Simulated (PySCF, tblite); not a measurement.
**C₆H₁₆SeSi: geometry, infrared bands and NMR shifts**

What infrared bands and NMR shifts should C₆H₁₆SeSi (`CCC[Se][Si](C)(C)C`) show?

The runs use tblite 0.8.0 and PySCF 2.14.0, with density-fitted response routines of our own; the level of theory stands in each step. All values are computed, except where a source is named. Atoms are numbered from 0 throughout.

## Step 1: Starting geometry

24 atoms, charge 0, multiplicity 1; geometry from: force field or distance geometry start.

Bonds of the start (Å): C0–C1 1.53, C1–C2 1.51, C2–Se3 1.95, Se3–Si4 2.28, Si4–C5 1.88, Si4–C6 1.86, Si4–C7 1.86, C0–H8 1.11, C0–H9 1.11, C0–H10 1.11, C1–H11 1.13, C1–H12 1.11, C2–H13 1.11, C2–H14 1.12, C5–H15 1.10, C5–H16 1.11, C5–H17 1.11, C6–H18 1.11, C6–H19 1.10, C6–H20 1.11, C7–H21 1.11, C7–H22 1.10, C7–H23 1.10.

## Step 2: Optimising the geometry with GFN2-xTB

What the job is given:

```
{"job": {"kind": "relax", "xc": "GFN2-xTB", "basis": "xTB"}, "charge": 0, "multiplicity": 1}
C      3.874900    -0.241600    -0.576500
C      2.825800     0.287900     0.405900
C      1.419600     0.034900    -0.085600
Se     0.122300     0.727900     1.200200
Si    -1.691900     0.134100    -0.052200
C     -1.682700     1.057000    -1.686700
C     -3.238000     0.594800     0.874700
C     -1.696300    -1.699100    -0.378900
H      4.891800    -0.050200    -0.181200
H      3.737900    -1.334000    -0.718700
H      3.756500     0.276100    -1.555000
H      2.967600    -0.233500     1.393000
H      2.983400     1.374900     0.574500
H      1.250600    -1.051500    -0.229400
H      1.260800     0.568600    -1.056000
H     -2.625500     0.856700    -2.216100
H     -0.820800     0.722100    -2.298800
H     -1.589900     2.140600    -1.490000
H     -3.245900     1.687200     1.077100
H     -4.124600     0.318000     0.284000
H     -3.263000     0.051900     1.848000
H     -1.616800    -2.246000     0.580500
H     -2.647500    -1.974900    -0.868600
H     -0.859900    -1.982100    -1.043200
```

On the command line:

```
$ OMP_NUM_THREADS=1 python probes_run.py task.json out
```

This one command runs all jobs of the session in turn.

**Question.** This job is followed by: GFN2-xTB harmonic vibrations, gas phase; GIAO PBE0/pcSseg-1 NMR shielding, non-relativistic, gas phase. What will the session give for the following? strongest single infrared mode (GFN2-xTB); zero-point energy (GFN2-xTB); ¹³C shifts against TMS (PBE0/pcSseg-1, means over atoms taken as alike); ¹H shifts against TMS (PBE0/pcSseg-1, means over atoms taken as alike); ⁷⁷Se shifts against Me2Se (PBE0/pcSseg-1); ²⁹Si shifts against TMS (PBE0/pcSseg-1); surface potential, least and greatest.

**Answer**, as computed:

| quantity | value |
| --- | --- |
| strongest single infrared mode (GFN2-xTB) | 853 cm⁻¹, 345 km/mol |
| zero-point energy (GFN2-xTB) | 127.8 kcal/mol |
| ¹³C shifts against TMS (PBE0/pcSseg-1, means over atoms taken as alike) | 30.8, 28.8, 18.0, 2.1 ppm |
| ¹H shifts against TMS (PBE0/pcSseg-1, means over atoms taken as alike) | 2.39, 1.63, 1.09, 0.34 ppm |
| ⁷⁷Se shifts against Me2Se (PBE0/pcSseg-1) | -128 ppm |
| ²⁹Si shifts against TMS (PBE0/pcSseg-1) | 25.7 ppm |
| surface potential, least and greatest | -1.13 V and 0.75 V |

What this shows: Over 60 steps the energy fell by 0.273 eV; of the close pairs, Si4–C7 changed most, 1.862 to 1.911 Å. No mode is imaginary among the 66: a minimum at this level. GFN2-xTB is a fitted tight-binding method: band positions and strengths are rough. Its intensities can rank the bands wrongly. At PBE0/pcSseg-1: The widest tensor belongs to Se3: span 652 ppm, with a paramagnetic part of -1120 ppm. Spin-orbit coupling is left out, which matters for shieldings and couplings at and beside the heavy atoms.

Wall-clock with 24 atoms in the input: PBE0/pcSseg-1 NMR shielding in PySCF, 3.6 min, on one thread of Intel Xeon at 2.5 GHz. The hosts were shared with other jobs.
